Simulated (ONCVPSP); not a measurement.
# Pseudopotential generation for silicon: ONCV, LDA (Perdew-Wang 92)

Aim: build the potential from the settings below, then test how well it stands in for the atom: other configurations, scattering, ghost states and the plane-wave cutoff that it needs.

Program: ONCVPSP 4.0.1.1 (patched build). Reference atom: LDA (Perdew-Wang 92), scalar-relativistic, spherical and spin-unpolarised. All values are calculated.

### 1 The atom and the settings

Typed settings, in words:

```
element                 : silicon (Si, Z = 14)
type                    : optimised norm-conserving Vanderbilt (ONCV)
frozen core             : [He]
valence charge          : 12
reference configuration : 2s2 2p6 3s2 3p2
partial waves           : 2s+3s: rc 0.76 bohr, ncon 3, nbas 6, qcut 12.3 1/bohr, 2 projectors; 2p+3p: rc 1.05 bohr, ncon 3, nbas 7, qcut 12.6 1/bohr, 2 projectors
local potential         : polynomial inside 0.76 bohr (lpopt 5, dvloc0 0 Ha)
core correction         : not asked for
```

The outer shells as boxes (Hund's rule for the drawing; the calculation is spin-unpolarised):

```
[He] core
2s [↑↓]
2p [↑↓][↑↓][↑↓]
3s [↑↓]
3p [↑ ][↑ ][  ]
```

The nodes and maxima of the atom's own shells, from an earlier all-electron run, set the scale for the radii.

All-electron outer shells of the reference configuration (LDA (PZ), scalar-relativistic, ld1.x):

```tsv
shell	level (eV)	outermost node (bohr)	outermost maximum (bohr)
1s	-1778.47	–	0.07
2s	-138.73	0.15	0.45
2p	-95.60	–	0.39
3s	-10.88	0.72	1.77
3p	-4.17	0.72	2.14
```

### 2 The generation run

Si.dat reads:

```
# ATOM AND REFERENCE CONFIGURATION
# atsym  z   nc   nv     iexc    psfile
  Si 14.00    1    4  -001012      upf
#
#   n    l    f
    1    0    2.00
    2    0    2.00
    2    1    6.00
    3    0    2.00
    3    1    2.00
#
# PSEUDOPOTENTIAL AND OPTIMIZATION
# lmax
    1
#
#   l,   rc,      ep,       ncon, nbas, qcut
    0    0.76    0.00    3    6   12.30
    1    1.05    0.00    3    7   12.60
#
# LOCAL POTENTIAL
# lloc, lpopt,  rc(5),   dvloc0
    4    5    0.76    0.00
#
# VANDERBILT-KLEINMAN-BYLANDER PROJECTORs
# l, nproj, debl
    0    2    0.40
    1    2    1.80
#
# MODEL CORE CHARGE
# icmod, fcfact, rcfact
    0    0.00    0.00
#
# LOG DERIVATIVE ANALYSIS
# epsh1, epsh2, depsh
   -7.00    5.00    0.04
#
# OUTPUT GRID
# rlmax, drl
    6.00    0.01
#
# TEST CONFIGURATIONS
# ncnf
    4
# nvcnf
#   n    l    f
    4
    2    0    2.00
    2    1    6.00
    3    0    2.00
    3    1    1.00
#
    4
    2    0    2.00
    2    1    6.00
    3    0    2.00
    3    1    0.00
#
    4
    2    0    2.00
    2    1    6.00
    3    0    1.00
    3    1    0.00
#
    4
    2    0    2.00
    2    1    6.00
    3    0    1.00
    3    1    2.00
#
```

On the command line:

```bash
$ oncvpsp.x < Si.dat > Si.out
```

Output in Si.out (without the consistency checks and plot data):

```text
ONCVPSP  (Optimized Norm-Conservinng Vanderbilt PSeudopotential)
scalar-relativistic version 4.0.1.1, modified

#   n    l    f        energy (Ha)
    1    0    2.00    -6.5357271E+01
    2    0    2.00    -5.0987344E+00
    2    1    6.00    -3.5135690E+00
    3    0    2.00    -3.9979966E-01
    3    1    2.00    -1.5298098E-01

Reference configufation results
  iterations    24
  all-electron total energy (Ha)   -2.88821565D+02

Begin loop to  construct optimized pseudo wave functions
and semi-local pseudopoentials for all angular momenta

Calculating optimized projector #   1

 for l=   0

    Fraction of norm inside rc  0.803646
    Optimizing pswf for qcut=  12.28 a_B^-1,  ecut=  75.44 Ha
    Residual kinetic energy error=  8.39D-05 Ha

    Energy error per electron        Cutoff
         Ha          eV             Ha
         0.01000     0.27211       23.14
         0.00100     0.02721       56.93
         0.00010     0.00272       74.03
         0.00001     0.00027      198.93

Calculating optimized projector #   2

 for l=   0

    Fraction of norm inside rc  0.036451
    Optimizing pswf for qcut=  12.28 a_B^-1,  ecut=  75.44 Ha
    Residual kinetic energy error=  2.85D-05 Ha

    Energy error per electron        Cutoff
         Ha          eV             Ha
         0.01000     0.27211       17.02
         0.00100     0.02721       43.44
         0.00010     0.00272       66.30
         0.00001     0.00027      107.28

Calculating optimized projector #   1

 for l=   1

    Fraction of norm inside rc  0.946982
    Optimizing pswf for qcut=  12.60 a_B^-1,  ecut=  79.39 Ha
    Residual kinetic energy error=  1.71D-05 Ha

    Energy error per electron        Cutoff
         Ha          eV             Ha
         0.01000     0.27211       55.77
         0.00100     0.02721       65.37
         0.00010     0.00272       72.86
         0.00001     0.00027      114.09

Calculating optimized projector #   2

 for l=   1

    Fraction of norm inside rc  0.032686
    Optimizing pswf for qcut=  12.60 a_B^-1,  ecut=  79.39 Ha
    Residual kinetic energy error=  8.45D-06 Ha

    Energy error per electron        Cutoff
         Ha          eV             Ha
         0.01000     0.27211       45.33
         0.00100     0.02721       59.23
         0.00010     0.00272       69.76
         0.00001     0.00027       79.35

Construct Vanderbilt / Kleinmman-Bylander projectors

B matrix Hermiticity error, ll=   0
   1   2    5.4532E-04

  Orthonormal projector coefficients  6.5901E+00 -2.0480E+00

B matrix Hermiticity error, ll=   1
   1   2    2.4581E-04

  Orthonormal projector coefficients -1.0004E+01 -3.3360E+00

Pseudoatom total energy  -98.269097

Diagnostic tests using Vanderbilt-Kleinman-Bylander pseudopotentials
  1 or more projectors used as specified by nproj input data

   l    rcore       rmatch      e in        delta e   norm test  slope test

   0   0.7604626   0.7835519  -5.0987344  -0.0000001   1.0002653   1.0003016
   0   0.7604626   0.7835519  -0.3997997   0.0000147   1.0000252   1.0000966

   1   1.0504341   1.0823275  -3.5135690  -0.0000485   1.0001349   1.0001321
   1   1.0504341   1.0823275  -0.1529810   0.0000068   1.0000401   1.0000617

 Testing for bound ghosts
   n   l    E NL Schr. Eq   E Basis Diag.   E Cutoff

   1   0       -5.098734       -5.098119    219.17
   2   0       -0.399785        0.422140    219.17

   2   1       -3.513617       -3.513546    202.65
   3   1       -0.152974        0.149396    202.65

 Testing for highly-localized positive-energy ghosts
       l    <radius>/rc     E Basis Diag.   E Cutoff

Test configuration 0

   n   l     f        eae           eps        diff
   1   0  2.0000  -65.35727083
   2   0  2.0000   -5.09873440   -5.09873450   -9.62D-08
   2   1  6.0000   -3.51356899   -3.51361745   -4.85D-05
   3   0  2.0000   -0.39979966   -0.39978496    1.47D-05
   3   1  2.0000   -0.15298098   -0.15297416    6.83D-06

    Total energies and differences
      AE_ref= -2.88821565D+02  AE_tst= -2.88821565D+02  dif=  0.00D+00
      PS_ref= -9.82690969D+01  PS_tst= -9.82690969D+01  dif= -1.42D-14
      PSP excitation error=  1.42D-14

Test configuration 1

   n   l     f        eae           eps        diff
   1   0  2.0000  -65.71359614
   2   0  2.0000   -5.44802722   -5.44770926    3.18D-04
   2   1  6.0000   -3.86347150   -3.86234834    1.12D-03
   3   0  2.0000   -0.70200597   -0.70198424    2.17D-05
   3   1  1.0000   -0.43168027   -0.43163011    5.02D-05

    Total energies and differences
      AE_ref= -2.88821565D+02  AE_tst= -2.88534085D+02  dif=  2.87D-01
      PS_ref= -9.82690969D+01  PS_tst= -9.79816252D+01  dif=  2.87D-01
      PSP excitation error=  8.29D-06

Test configuration 2

   n   l     f        eae           eps        diff
   1   0  2.0000  -66.16404174
   2   0  2.0000   -5.88265798   -5.88188308    7.75D-04
   2   1  6.0000   -4.29934030   -4.29591257    3.43D-03
   3   0  2.0000   -1.05319112   -1.05312022    7.09D-05

    Total energies and differences
      AE_ref= -2.88821565D+02  AE_tst= -2.87942142D+02  dif=  8.79D-01
      PS_ref= -9.82690969D+01  PS_tst= -9.73897698D+01  dif=  8.79D-01
      PSP excitation error=  9.58D-05

Test configuration 3

   n   l     f        eae           eps        diff
   1   0  2.0000  -66.74319790
   2   0  2.0000   -6.43666669   -6.43778313   -1.12D-03
   2   1  6.0000   -4.85429247   -4.85025227    4.04D-03
   3   0  1.0000   -1.45855800   -1.45862674   -6.87D-05

    Total energies and differences
      AE_ref= -2.88821565D+02  AE_tst= -2.86687571D+02  dif=  2.13D+00
      PS_ref= -9.82690969D+01  PS_tst= -9.61351713D+01  dif=  2.13D+00
      PSP excitation error=  6.80D-05

Test configuration 4

   n   l     f        eae           eps        diff
   1   0  2.0000  -65.77151683
   2   0  2.0000   -5.50504185   -5.50647231   -1.43D-03
   2   1  6.0000   -3.91982932   -3.92063605   -8.07D-04
   3   0  1.0000   -0.72905203   -0.72909678   -4.48D-05
   3   1  2.0000   -0.45451866   -0.45453086   -1.22D-05

    Total energies and differences
      AE_ref= -2.88821565D+02  AE_tst= -2.88261639D+02  dif=  5.60D-01
      PS_ref= -9.82690969D+01  PS_tst= -9.77091440D+01  dif=  5.60D-01
      PSP excitation error= -2.68D-05
```

It took 3.2 s on 1 thread of Neoverse-N1, shared host.

All-electron and pseudo partial waves u(r) = r·R(r), from the program's wave files:

```csv
r (bohr),2s AE,2s PS
0.053,-0.6312,0.2270
0.105,-0.4160,0.4437
0.158,0.0500,0.6522
0.210,0.5056,0.8379
0.262,0.8718,0.9988
0.315,1.1328,1.1314
0.368,1.2896,1.2278
0.420,1.3616,1.2853
0.473,1.3717,1.3061
0.525,1.3373,1.2919
0.578,1.2722,1.2473
0.630,1.1898,1.1794
0.683,1.0957,1.0930
0.735,0.9994,0.9990
0.788,0.9016,0.9014
0.840,0.8089,0.8087
0.893,0.7197,0.7195
0.945,0.6384,0.6382
0.998,0.5624,0.5622
1.050,0.4947,0.4946
1.102,0.4337,0.4336
1.155,0.3782,0.3781
1.208,0.3290,0.3289
1.260,0.2862,0.2862
1.313,0.2479,0.2478
1.365,0.2149,0.2149
```

### 3 The configuration tests of the same run

The tests as a table, with energies relative to 2s2 2p6 3s2 3p2.

| valence configuration | charge | ΔE all-electron (eV) | error AE − PS (meV) |
| --- | --- | --- | --- |
| 2s2 2p6 3s2 3p1 | +1 | 7.823 | +0.2 |
| 2s2 2p6 3s2 3p0 | +2 | 23.930 | +2.6 |
| 2s2 2p6 3s1 3p0 | +3 | 58.069 | +1.9 |
| 2s2 2p6 3s1 3p2 | +1 | 15.236 | -0.7 |

### 4 Logarithmic derivatives

Taken from the files of the generation run. The phase is arctan(r·R′/R) of the radial function R, unwrapped, with energies in Ha. A pole is an energy at which the radial function vanishes at the test radius. The pseudo phase is shifted by a multiple of π to meet the all-electron one at the reference energy. Levels narrower than the energy grid can be missing from the poles. The last column is the largest difference on the grid between −0.5 and +0.5 Ha.

| channel | radius (bohr) | reference (Ha) | poles AE | poles PS | window around the reference with phases within 0.05 rad (Ha) | largest difference near zero (rad) |
| --- | --- | --- | --- | --- | --- | --- |
| s | 0.77 | -0.40 | -1.56 | -1.56 | the whole range | 0.000 |
| p | 1.06 | -0.15 | -2.92 | -2.92 | the whole range | 0.000 |

Phases (rad) along the scan:

```csv
E (Ha),s AE,s PS,p AE,p PS
-6.96,-0.598,-0.598,1.126,1.127
-6.32,-0.865,-0.865,1.060,1.060
-5.68,-1.061,-1.061,0.949,0.950
-5.04,-1.204,-1.204,0.720,0.721
-4.40,-1.309,-1.309,0.064,0.064
-3.76,-1.390,-1.390,-1.039,-1.039
-3.12,-1.454,-1.454,-1.496,-1.496
-2.48,-1.508,-1.508,-1.690,-1.690
-1.84,-1.553,-1.553,-1.814,-1.814
-1.20,-1.593,-1.593,-1.921,-1.921
-0.56,-1.629,-1.629,-2.037,-2.037
0.08,-1.663,-1.663,-2.182,-2.182
0.72,-1.695,-1.695,-2.386,-2.386
1.36,-1.727,-1.727,-2.693,-2.692
2.00,-1.759,-1.759,-3.119,-3.116
2.64,-1.792,-1.792,-3.567,-3.562
3.28,-1.827,-1.827,-3.907,-3.902
3.92,-1.865,-1.866,-4.130,-4.125
4.56,-1.908,-1.909,-4.276,-4.271
```

### 5 Plane-wave cutoff and ghosts

Read off the output, the cutoffs (Ha) at which the residual kinetic energy of the hardest occupied pseudo-wave falls to 1 and 0.1 mHa per electron: 65 Ha and 74 Ha.

The program's own ghost test: no bound ghost flagged; no localised positive-energy state flagged.

Cutoff (Ha) at which the first wave of each channel reaches a given error (Ha per electron):

```csv
error,s,p
1.0e-02,23.1,55.8
3.2e-03,46.6,60.6
1.0e-03,56.9,65.4
3.2e-04,65.2,69.4
1.0e-04,74.0,72.9
3.2e-05,155.1,76.7
1.0e-05,198.9,114.1
```

### 6 What came out

| quantity | value |
| --- | --- |
| cutoffs for 1 and 0.1 mHa per electron, occupied waves | 65 Ha and 74 Ha |
| bound ghosts | none found |
| GHOST(+) flags | none at low energy |
| largest test error (AE − PS) | +2.6 meV, for 2s2 2p6 3s2 3p0 |
| largest phase difference near zero energy, channels read | 0.000 rad |

**Reading.** By total energies transferability is very good: the largest error is 2.6 meV on 23.9 eV, for 2s2 2p6 3s2 3p0. It counts as very hard, with 65 Ha needed at the looser tolerance. No bound ghost shows below the valence levels. Near zero energy the phases of the channels with partial waves agree within 0.001 rad.
